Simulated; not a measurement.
# NaHF2: the cost of one run

Computed with an electronic-structure code (DFT LDA, scalar-relativistic, plane waves, PAW, unless a step's input says otherwise).

### 1 Starting point

It takes space group R-3m (No. 166, trigonal). Conventional cell: a = 3.457 Å, b = 3.457 Å, c = 13.917 Å, α = 90.00°, β = 90.00°, γ = 120.00°. Na (site symmetry -3m) is surrounded by 6 F at 2.26 Å. Around H (site symmetry -3m) lie 2 F at 1.25 Å. F (site symmetry 3m) has 1 H at 1.25 Å as nearest neighbours.

Coordinates:

```xyz
4
Lattice="1.7284 0.9979 4.6389 -1.7284 0.9979 4.6389 0.0000 -1.9958 4.6389" Properties=species:S:1:pos:R:3 pbc="T T T"
Na    0.0000    0.0000    0.0000
H     0.0000    0.0000    6.9583
F     0.0000    0.0000    5.7058
F     0.0000    0.0000    8.2108
```

Source of the structure: the Crystallography Open Database.

(A quick probe on a coarse mesh, which set the mesh and smearing, is not shown.)

### 3 A loose first relaxation

input.yaml

```yaml
crystal:
  lattice:
    - [1.7284452171, 0.9979183114, 4.6388706988]
    - [-1.7284452171, 0.9979183114, 4.6388706988]
    - [0.0, -1.9958366228, 4.6388706988]
  atoms:
    - { symbol: Na, position: [0.0, 0.0, 0.0] }
    - { symbol: H, position: [0.5, 0.5, 0.5] }
    - { symbol: F, position: [0.41, 0.41, 0.41] }
    - { symbol: F, position: [0.59, 0.59, 0.59] }
basis:
  ecutwfc: 420
kpoints:
  mp_grid: { grid: [6, 6, 6] }
hamiltonian:
  xc: lda
scf:
  occupations: { method: gaussian, width: 0.1 }
output:
  forces: true
  stress: true
  eigenvalues: true
relax:
  adjacent_minimum: "off"
  f_tol: 0.05
  max_steps: 80
  cell: { stress_tol: 0.5 }
```

On the command line:

```bash
> dft run input.yaml --threads 4 --pin off --max-ram 5120MiB --backend cpu --events-out ev --progress --plain --runs-dir out
```

Q: Estimate wall time and peak memory on 4 threads of Arm Neoverse N1, shared host.

About 6.5 s, with a peak of 0.33 GiB.
